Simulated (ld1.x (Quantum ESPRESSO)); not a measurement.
**A PAW potential for Lu, from input to tests**

Task: generate the file, and judge it by its errors in other configurations, its logarithmic derivatives, its ghosts and its cutoff.

Program: ld1.x (Quantum ESPRESSO) 7.5. Reference atom: PBEsol, scalar-relativistic, spherical and spin-unpolarised. All values are calculated.

**1. The design**

The settings as typed:

```
element                 : lutetium (Lu, Z = 71)
type                    : PAW
frozen core             : [Kr] 4d10
valence charge          : 25
reference configuration : 4f14 5s2 5p6 5d1 6s2 6p0
partial waves           : 5s (bound): rcut 1.50, rcutus 1.85 bohr; 6s (bound): rcut 1.50, rcutus 1.85 bohr; 5p (bound): rcut 1.95, rcutus 2.70 bohr; 6p (bound, empty): rcut 1.95, rcutus 2.70 bohr; 5d (bound): rcut 2.15, rcutus 2.85 bohr; 5d channel at 2.45 Ry: rcut 2.15, rcutus 2.85 bohr; 4f (bound): rcut 1.25, rcutus 1.40 bohr; 4f channel at 0.55 Ry: rcut 1.25, rcutus 1.40 bohr
local potential         : all-electron potential smoothed inside 2.40 bohr (lloc = -1)
core correction         : Bessel-smoothed model core inside 0.75 bohr
augmentation charge     : PSQ, inside the norm-conserving radii
```

The outer shells as boxes (Hund's rule for the drawing; the calculation is spin-unpolarised):

```
[Kr] core
4d [↑↓][↑↓][↑↓][↑↓][↑↓]
4f [↑↓][↑↓][↑↓][↑↓][↑↓][↑↓][↑↓]
5s [↑↓]
5p [↑↓][↑↓][↑↓]
5d [↑ ][  ][  ][  ][  ]
6s [↑↓]
6p [  ][  ][  ]
```

The nodes and maxima of the atom's own shells, from an earlier all-electron run, set the scale for the radii.

All-electron outer shells of the reference configuration (PBEsol, scalar-relativistic, ld1.x):

| shell | level (eV) | outermost node (bohr) | outermost maximum (bohr) |
| --- | --- | --- | --- |
| 4p | -357.81 | 0.25 | 0.47 |
| 4d | -191.76 | 0.23 | 0.48 |
| 5s | -61.09 | 0.57 | 1.04 |
| 5p | -31.68 | 0.61 | 1.19 |
| 4f | -9.65 | – | 0.47 |
| 6s | -4.67 | 1.41 | 3.04 |
| 5d | -1.77 | 0.68 | 1.84 |
| 6p | -1.32 | 1.73 | 4.26 |

**2. Generating the potential**

The input, Lu.in:

```
 &input
   title='Lu', zed=71., rel=1, dft='PBESOL', iswitch=3,
   config='[Xe] 4f14 5d1 6s2 6p0',
   nld=4, rlderiv=3.10, eminld=-6.0, emaxld=5.0, deld=0.02
 /
 &inputp
   pseudotype=3, lpaw=.true., tm=.true., lloc=-1, rcloc=2.40,
   nlcc=.true., new_core_ps=.true., rcore=0.75,
   which_augfun='PSQ', rmatch_augfun_nc=.true.,
   file_pseudopw='Lu.UPF', file_wfcaegen='ae.wfc', file_wfcncgen='nc.wfc', file_beta='beta', file_chi='chi', file_wfcusgen='us.wfc'
 /
8
5S  1  0   2.00   0.00  1.50  1.85  0.0
6S  2  0   2.00   0.00  1.50  1.85  0.0
5P  2  1   6.00   0.00  1.95  2.70  0.0
6P  3  1   0.00   0.00  1.95  2.70  0.0
5D  3  2   1.00   0.00  2.15  2.85  0.0
5D  3  2   0.00   2.45  2.15  2.85  0.0
4F  4  3  14.00   0.00  1.25  1.40  0.0
4F  4  3   0.00   0.55  1.25  1.40  0.0
 &test
   configts(1)='4f14 5s2 5p6 5d1 6s2 6p0'
 /
```

The run is started by

```sh
$ ld1.x < Lu.in > Lu.out
```

The output, Lu.out (without the banner and most projector matrices):

```text
     Program LD1 v.7.5
     --------------------------- All-electron run ----------------------------

     Lu
     scalar relativistic calculation

     atomic number is 71.00
     dft =PBESOL   lsd =0 sic =0 latt =0  beta=0.20 tr2=1.0E-14
     Exchange-correlation= PBESOL
                           (   1   4  10   8   0   0   0)
     mesh =1271 r(mesh) = 100.71756 a.u. xmin = -7.00 dx = 0.01250
     1 Ry =  13.60569312 eV, c = 137.03599908

     n l     nl                  e(Ry)          e(Ha)          e(eV)
     1 0     1S 1( 2.00)     -4646.7559     -2323.3779    -63222.3348
     2 0     2S 1( 2.00)      -791.0084      -395.5042    -10762.2176
     2 1     2P 1( 6.00)      -695.9169      -347.9585     -9468.4322
     3 0     3S 1( 2.00)      -179.2431       -89.6216     -2438.7273
     3 1     3P 1( 6.00)      -150.7136       -75.3568     -2050.5628
     4 0     4S 1( 2.00)       -35.6600       -17.8300      -485.1794
     4 1     4P 1( 6.00)       -26.2987       -13.1493      -357.8118
     3 2     3D 1(10.00)      -116.4633       -58.2317     -1584.5642
     5 0     5S 1( 2.00)        -4.4897        -2.2448       -61.0853
     5 1     5P 1( 6.00)        -2.3283        -1.1642       -31.6787
     4 2     4D 1(10.00)       -14.0943        -7.0472      -191.7629
     4 3     4F 1(14.00)        -0.7094        -0.3547        -9.6518
     5 2     5D 1( 1.00)        -0.1299        -0.0650        -1.7675
     6 0     6S 1( 2.00)        -0.3436        -0.1718        -4.6756
     6 1     6P 1( 0.00)        -0.0970        -0.0485        -1.3193

     final scf error:  1.9E-15 reached in  34 iterations

     Etot =  -29117.769752 Ry,  -14558.884876 Ha, -396167.439666 eV

     Ekin =   31818.618912 Ry,   15909.309456 Ha,  432914.364518 eV
     Encl =  -71767.991384 Ry,  -35883.995692 Ha, -976453.266828 eV
     Eh   =   11422.952952 Ry,    5711.476476 Ha,  155417.192423 eV
     Exc  =    -591.350232 Ry,    -295.675116 Ha,   -8045.729779 eV

     normalization and overlap integrals

     s(1S/1S) =  1.000000  <r> =   0.0193  <r2> =    0.0005  r(max) =   0.0121
     s(2S/2S) =  1.000000  <r> =   0.0818  <r2> =    0.0079  r(max) =   0.0689
     s(2P/2P) =  1.000000  <r> =   0.0729  <r2> =    0.0065  r(max) =   0.0564
     s(3S/3S) =  1.000000  <r> =   0.2127  <r2> =    0.0517  r(max) =   0.1969
     s(3P/3P) =  1.000000  <r> =   0.2124  <r2> =    0.0523  r(max) =   0.1920
     s(4S/4S) =  1.000000  <r> =   0.4780  <r2> =    0.2581  r(max) =   0.4437
     s(4P/4P) =  1.000000  <r> =   0.5080  <r2> =    0.2937  r(max) =   0.4664
     s(3D/3D) =  1.000000  <r> =   0.1925  <r2> =    0.0435  r(max) =   0.1572
     s(5S/5S) =  1.000000  <r> =   1.1709  <r2> =    1.5449  r(max) =   1.0380
     s(5P/5P) =  1.000000  <r> =   1.3946  <r2> =    2.2185  r(max) =   1.1910
     s(4D/4D) =  1.000000  <r> =   0.5477  <r2> =    0.3483  r(max) =   0.4782
     s(4F/4F) =  1.000000  <r> =   0.7247  <r2> =    0.7013  r(max) =   0.4664
     s(5D/5D) =  1.000000  <r> =   2.9076  <r2> =   10.8458  r(max) =   1.8447
     s(6S/6S) =  1.000000  <r> =   3.6304  <r2> =   15.0329  r(max) =   3.0414
     s(6P/6P) =  1.000000  <r> =   5.3330  <r2> =   33.1609  r(max) =   4.2623

     ------------------------ End of All-electron run ------------------------

     --------------------- Generating PAW atomic setup --------------------

      Generating local potential from pseudized AE potential:
      Matching radius rcloc =   2.4000

      Local pseudo, rcloc= 2.429 Estimated cut-off energy=     4.20 Ry

      Computing core charge for nlcc:

       r > 0.75 : true rho core
      Core charge pseudized with two Bessel functions
      Integrated core pseudo-charge :  25.00
      Wfc-us  5S rcutus= 1.845  Estimated cut-off energy=    16.09 Ry
      Wfc-us  6S rcutus= 1.845  Estimated cut-off energy=    32.23 Ry
      Wfc-us  5P rcutus= 2.684  Estimated cut-off energy=    12.21 Ry
      Wfc-us  6P rcutus= 2.684  Estimated cut-off energy=    22.94 Ry
      Wfc-us  5D rcutus= 2.822  Estimated cut-off energy=    14.29 Ry
      Wfc-us  5D rcutus= 2.822  Estimated cut-off energy=    13.18 Ry
      Wfc-us  4F rcutus= 1.401  Estimated cut-off energy=    81.81 Ry
      Wfc-us  4F rcutus= 1.401  Estimated cut-off energy=   133.79 Ry

     Required augmentation: PSQ   radius:    2.850000

     Q pseudized with Bessel functions
     Expected ecutrho=     382.2043 due to l1=  3   l2=  3

     Estimated PAW energy =-1070.991173 Ryd

     The PAW screened D coefficients
     1.23503     0.88401     0.00000     0.00000     0.00000     0.00000
     0.00000     0.00000
     0.88401     0.26458     0.00000     0.00000     0.00000     0.00000
     0.00000     0.00000
     0.00000     0.00000    -1.68144     0.22209     0.00000     0.00000
     0.00000     0.00000
     0.00000     0.00000     0.22209    -0.16338     0.00000     0.00000
     0.00000     0.00000
     0.00000     0.00000     0.00000     0.00000    -0.17249    -0.00156
     0.00000     0.00000
     0.00000     0.00000     0.00000     0.00000    -0.00156     0.36468
     0.00000     0.00000
     0.00000     0.00000     0.00000     0.00000     0.00000     0.00000
    -3.43908    -2.85430
     0.00000     0.00000     0.00000     0.00000     0.00000     0.00000
    -2.85430    -4.77653

     The PAW descreened D coefficients (US)
    -3.09723    -2.04706     0.00000     0.00000     0.00000     0.00000
     0.00000     0.00000
    -2.04706    -0.82972     0.00000     0.00000     0.00000     0.00000
     0.00000     0.00000
     0.00000     0.00000     1.10598    -0.05485     0.00000     0.00000
     0.00000     0.00000
     0.00000     0.00000    -0.05485    -5.46218     0.00000     0.00000
     0.00000     0.00000
     0.00000     0.00000     0.00000     0.00000    -0.07476     0.60409
     0.00000     0.00000
     0.00000     0.00000     0.00000     0.00000     0.60409     1.80413
     0.00000     0.00000
     0.00000     0.00000     0.00000     0.00000     0.00000     0.00000
     1.21008    -0.35459
     0.00000     0.00000     0.00000     0.00000     0.00000     0.00000
    -0.35459    -5.07322

     ------------------- End of pseudopotential generation -------------------

     [... the all-electron block is printed once more ...]


     Computing logarithmic derivative in   3.09903
     Computing logarithmic derivative in   3.09903
     Computing the partial wave expansion
     R is outside the sphere for l=    0 j= 0.00
     R is outside the sphere for l=    0 j= 0.00
     R is outside the sphere for l=    1 j= 0.00
     R is outside the sphere for l=    1 j= 0.00
     R is outside the sphere for l=    2 j= 0.00
     R is outside the sphere for l=    2 j= 0.00
     R is outside the sphere for l=    3 j= 0.00
     R is outside the sphere for l=    3 j= 0.00

     ---------------------- Testing the pseudopotential ----------------------

     Lu
     scalar relativistic calculation

     atomic number is 71.00   valence charge is 25.00
     dft = SLA  PW   PSX  PSC   lsd =0 sic =0 latt =0  beta=0.20 tr2=1.0E-14
     mesh =1271 r(mesh) = 100.71756 xmin = -7.00 dx = 0.01250

     n l     nl             e AE (Ry)        e PS (Ry)    De AE-PS (Ry)
     4 3     4F   1(14.00)       -0.70939       -0.70935       -0.00005
     1 0     5S   1( 2.00)       -4.48969       -4.48965       -0.00003
     2 1     5P   1( 6.00)       -2.32834       -2.32831       -0.00003
     3 2     5D   1( 1.00)       -0.12991       -0.12990       -0.00001
     2 0     6S   1( 2.00)       -0.34365       -0.34364       -0.00000
     3 1     6P   1( 0.00)       -0.09697       -0.09698        0.00001

     eps = 3.5E-15  iter =  8

     Etot =  -29117.769752 Ry,  -14558.884876 Ha, -396167.439666 eV
     Etotps = -1070.991170 Ry,    -535.495585 Ha,  -14571.577202 eV

     Ekin =     984.881820 Ry,     492.440910 Ha,   13399.999803 eV
     Encl =   -1993.751699 Ry,    -996.875850 Ha,  -27126.373784 eV
     Ehrt =     529.229027 Ry,     264.614514 Ha,    7200.527735 eV
     Ecxc =    -591.350318 Ry,    -295.675159 Ha,   -8045.730957 eV
     (Ecc =    -102.047792 Ry,     -51.023896 Ha,   -1388.430937 eV)

     ---------------------- End of pseudopotential test ----------------------
```

Wall time 3.1 s (1 thread, shared host). This counts the later configuration tests of the new file too.

Partial waves on a coarse radial grid (AE all-electron, PS pseudo):

```tsv
r (bohr)	4f AE	4f PS
0.143	0.3068	0.0017
0.285	0.9277	0.0239
0.428	1.1824	0.1006
0.570	1.1478	0.2417
0.713	1.0071	0.4148
0.855	0.8503	0.5526
0.998	0.7061	0.6046
1.140	0.5842	0.5667
1.283	0.4824	0.4821
1.425	0.3996	0.3996
1.568	0.3315	0.3315
1.710	0.2763	0.2763
1.853	0.2308	0.2308
1.995	0.1937	0.1937
2.138	0.1630	0.1630
2.280	0.1378	0.1378
2.423	0.1168	0.1168
2.565	0.0995	0.0995
2.708	0.0849	0.0849
2.850	0.0728	0.0728
2.992	0.0626	0.0626
3.135	0.0539	0.0539
3.278	0.0465	0.0465
3.420	0.0402	0.0402
3.563	0.0348	0.0348
3.705	0.0302	0.0302
```

**3. Configuration tests**

The input, Lu.test.in:

```
 &input
   title='Lu', zed=71., rel=1, dft='PBESOL', iswitch=2,
   config='[Xe] 4f14 5d1 6s2 6p0'
 /
 &test
   file_pseudo='Lu.UPF', nconf=8,
   configts(1)='4f14 5s2 5p6 5d1 6s2 6p0',
   configts(2)='4f14 5s2 5p6 5d1 6s1 6p0',
   configts(3)='4f14 5s2 5p6 5d1 6s0 6p0',
   configts(4)='4f14 5s2 5p6 5d0 6s0 6p0',
   configts(5)='4f14 5s2 5p6 5d1 6s0 6p1',
   configts(6)='4f14 5s2 5p6 5d1.5 6s1.5 6p0',
   configts(7)='4f13 5s2 5p6 5d2 6s1 6p0',
   configts(8)='4f14 5s2 5p6 5d2 6s0 6p0'
 /
```

The run is started by

```sh
$ ld1.x < Lu.test.in > Lu.test.out
```

Lu.test.out, the pseudopotential blocks, each with the warnings that came before it:

```text
     ---------------------- Testing the pseudopotential ----------------------

     Lu
     scalar relativistic calculation

     atomic number is 71.00   valence charge is 25.00
     dft =SLA  PW   PSX  PSC   lsd =0 sic =0 latt =0  beta=0.20 tr2=1.0E-14
     mesh =1271 r(mesh) = 100.71756 xmin = -7.00 dx = 0.01250

     n l     nl             e AE (Ry)        e PS (Ry)    De AE-PS (Ry)
     4 3     4F   1(14.00)       -0.70939       -0.70935       -0.00005
     1 0     5S   1( 2.00)       -4.48969       -4.48965       -0.00003
     2 1     5P   1( 6.00)       -2.32834       -2.32831       -0.00003
     3 2     5D   1( 1.00)       -0.12991       -0.12990       -0.00001
     2 0     6S   1( 2.00)       -0.34365       -0.34364       -0.00000
     3 1     6P   1( 0.00)       -0.09697       -0.09698        0.00001

     eps = 3.9E-15  iter =  8

     Etot =  -29117.769752 Ry,  -14558.884876 Ha, -396167.439666 eV
     Etotps = -1070.991170 Ry,    -535.495585 Ha,  -14571.577201 eV

     Ekin =     984.881820 Ry,     492.440910 Ha,   13399.999801 eV
     Encl =   -1993.751699 Ry,    -996.875849 Ha,  -27126.373778 eV
     Ehrt =     529.229027 Ry,     264.614514 Ha,    7200.527734 eV
     Ecxc =    -591.350318 Ry,    -295.675159 Ha,   -8045.730957 eV
     (Ecc =    -102.047792 Ry,     -51.023896 Ha,   -1388.430937 eV)

     ---------------------- End of pseudopotential test ----------------------

     ---------------------- Testing the pseudopotential ----------------------

     Lu
     [...]
     n l     nl             e AE (Ry)        e PS (Ry)    De AE-PS (Ry)
     4 3     4F   1(14.00)       -1.20411       -1.20318       -0.00093
     1 0     5S   1( 2.00)       -4.98515       -4.98441       -0.00075
     2 1     5P   1( 6.00)       -2.82377       -2.82315       -0.00061
     3 2     5D   1( 1.00)       -0.58079       -0.58054       -0.00025
     2 0     6S   1( 1.00)       -0.75168       -0.75157       -0.00010
     3 1     6P   1( 0.00)       -0.44006       -0.44048        0.00042

     eps = 5.0E-15  iter = 12

     Etot =  -29117.226674 Ry,  -14558.613337 Ha, -396160.050714 eV
     Etotps = -1070.447931 Ry,    -535.223965 Ha,  -14564.186053 eV
     dEtot_ae =       0.543078 Ry
     dEtot_ps =       0.543239 Ry,   Delta E=      -0.000161 Ry

     [...]
     ---------------------- End of pseudopotential test ----------------------

     Warning: n=4, l=3 expected 0 nodes, found 1
     ---------------------- Testing the pseudopotential ----------------------

     Lu
     [...]
     n l     nl             e AE (Ry)        e PS (Ry)    De AE-PS (Ry)
     4 3     4F   1(14.00)       -1.78859       -1.78561       -0.00298
     1 0     5S   1( 2.00)       -5.57150       -5.56895       -0.00255
     2 1     5P   1( 6.00)       -3.40712       -3.40510       -0.00202
     3 2     5D   1( 1.00)       -1.10342       -1.10227       -0.00115
     2 0     6S   1( 0.00)       -1.19811       -1.19754       -0.00057
     3 1     6P   1( 0.00)       -0.82259       -0.82435        0.00176

     eps = 7.1E-15  iter = 11

     Etot =  -29116.254984 Ry,  -14558.127492 Ha, -396146.830207 eV
     Etotps = -1069.476203 Ry,    -534.738101 Ha,  -14550.965017 eV
     dEtot_ae =       1.514767 Ry
     dEtot_ps =       1.514968 Ry,   Delta E=      -0.000200 Ry

     [...]
     ---------------------- End of pseudopotential test ----------------------

     BEWARE! Errors in PS-KS equations
     Warning: n=1, l=0 expected 0 nodes, found 1
     Warning: n=2, l=0 expected 1 nodes, found 4
     Warning: n=2, l=1 expected 0 nodes, found 2
     ---------------------- Testing the pseudopotential ----------------------

     Lu
     [...]
     n l     nl             e AE (Ry)        e PS (Ry)    De AE-PS (Ry)
     4 3     4F   1(14.00)       -2.66486       -2.66486        0.00000
     1 0     5S   1( 2.00)       -6.45114       -6.47719        0.02604  !
     2 1     5P   1( 6.00)       -4.26410       -4.28629        0.02219  !
     3 2     5D   1( 0.00)       -1.84020       -1.84020        0.00000
     2 0     6S   1( 0.00)       -1.78754       -1.78754        0.00000
     3 1     6P   1( 0.00)       -1.32074       -1.32074        0.00000

     eps = 1.0E-21  iter =  4

     Etot =  -29114.792117 Ry,  -14557.396059 Ha, -396126.926885 eV
     Etotps =  -591.925643 Ry,    -295.962821 Ha,   -8053.558646 eV
     dEtot_ae =       2.977634 Ry
     dEtot_ps =     479.065528 Ry,   Delta E=    -476.087893 Ry

     [...]
     ---------------------- End of pseudopotential test ----------------------
```

5 tests gave no usable energy difference (4f14 5s2 5p6 5d0 6s0 6p0; 4f14 5s2 5p6 5d1 6s0 6p1; 4f14 5s2 5p6 5d1.5 6s1.5 6p0; 4f13 5s2 5p6 5d2 6s1 6p0; others); the test run stopped with "negative rho".

Excitation and ionisation energies from 4f14 5s2 5p6 5d1 6s2 6p0, with the error of the potential. A star marks tests that logged a warning.

| valence configuration | charge | ΔE all-electron (eV) | error AE − PS (meV) |
| --- | --- | --- | --- |
| 4f14 5s2 5p6 5d1 6s1 6p0 | +1 | 7.389 | -2.2 |
| 4f14 5s2 5p6 5d1 6s0 6p0 * | +2 | 20.609 | -2.7 |

**4. Does it scatter like the atom?**

Taken from the files of the generation run. The phase is arctan(r·u′/u) with u = r·R, unwrapped, with energies in Ry. A pole is an energy at which the radial function vanishes at the test radius. The pseudo phase is shifted by a multiple of π to meet the all-electron one at the reference energy. Levels narrower than the energy grid can be missing from the poles. Left out: p, where the overlap operator is not positive , so their phases aren't trusted. The last column is the largest difference on the grid between −1 and +1 Ry.

| channel | radius (bohr) | reference (Ry) | poles AE | poles PS | window around the reference with phases within 0.05 rad (Ry) | largest difference near zero (rad) |
| --- | --- | --- | --- | --- | --- | --- |
| s | 3.10 | -0.34 | -4.49, 1.38 | -4.49, 1.36 | below 3.1 | 0.001 |
| d | 3.10 | -0.13 | 0.39, 4.87 | 0.39, 4.31 | below 4.3 | 0.004 |
| f | 3.10 | -0.71 | -0.71, 3.07 | -0.71, 3.09 | below 4.7 | 0.000 |

Phases (rad) along the scan:

```tsv
E (Ry)	d AE	d PS	f AE	f PS
-6.00	1.438	1.438	1.446	1.446
-5.48	1.432	1.431	1.440	1.440
-4.96	1.424	1.424	1.435	1.435
-4.44	1.416	1.415	1.428	1.428
-3.92	1.405	1.405	1.420	1.420
-3.40	1.393	1.392	1.411	1.411
-2.88	1.376	1.375	1.399	1.399
-2.36	1.354	1.353	1.386	1.386
-1.84	1.321	1.320	1.368	1.368
-1.32	1.264	1.263	1.342	1.342
-0.80	1.131	1.129	1.276	1.276
-0.28	0.239	0.237	-1.867	-1.867
0.24	-1.476	-1.479	-1.959	-1.959
0.76	-1.705	-1.709	-2.164	-2.164
1.28	-1.864	-1.870	-2.931	-2.930
1.80	-2.176	-2.186	-4.186	-4.184
2.32	-3.377	-3.378	-4.537	-4.535
2.84	-4.291	-4.296	-4.672	-4.670
3.36	-4.518	-4.532	-4.757	-4.754
3.88	-4.615	-4.643	-4.838	-4.831
4.40	-4.673	-4.728	-4.958	-4.937
4.92	-4.716	-4.851	-5.284	-5.184
```

**5. Cutoff and ghost test in a Bessel basis**

A separate test, outside the generator: the pseudo-atom's Hamiltonian at the reference potential is diagonalised in spherical Bessel functions j_l(qr) that vanish at 20 bohr, with q² up to the cutoff.

No cutoffs are read. The overlap operator is not positive in p (lowest eigenvalue -0.144), so the test is not defined there. The ghost test is not conclusive.

**6. Outcome**

```
                                                quantity                                                                                      value
                                                 cutoffs                                                                             not determined
                                            bound ghosts                                                                             not determined
                            largest test error (AE − PS)  -2.7 meV, for 4f14 5s2 5p6 5d1 6s0 6p0 (one of 2 tests with a warning) (5 tests unsolved)
largest phase difference near zero energy, channels read                                                                                  0.004 rad
         lowest eigenvalue of the overlap (Bessel basis)                                                                                 -0.144 (p)
               density cutoff estimated by the generator                                                                                     382 Ry
```

In words: The overlap operator is not positive definite in p, so a plane-wave run would break down once the basis is large enough. By total energies transferability is very good where solved: the largest error is 2.7 meV on 20.6 eV, for 4f14 5s2 5p6 5d1 6s0 6p0. The test run broke off, so later configurations gave nothing; the verdict rests on few tests. No cutoffs are read. Ghosts could not be judged. Near zero energy the phases of the channels with partial waves that could be evaluated agree within 0.004 rad.
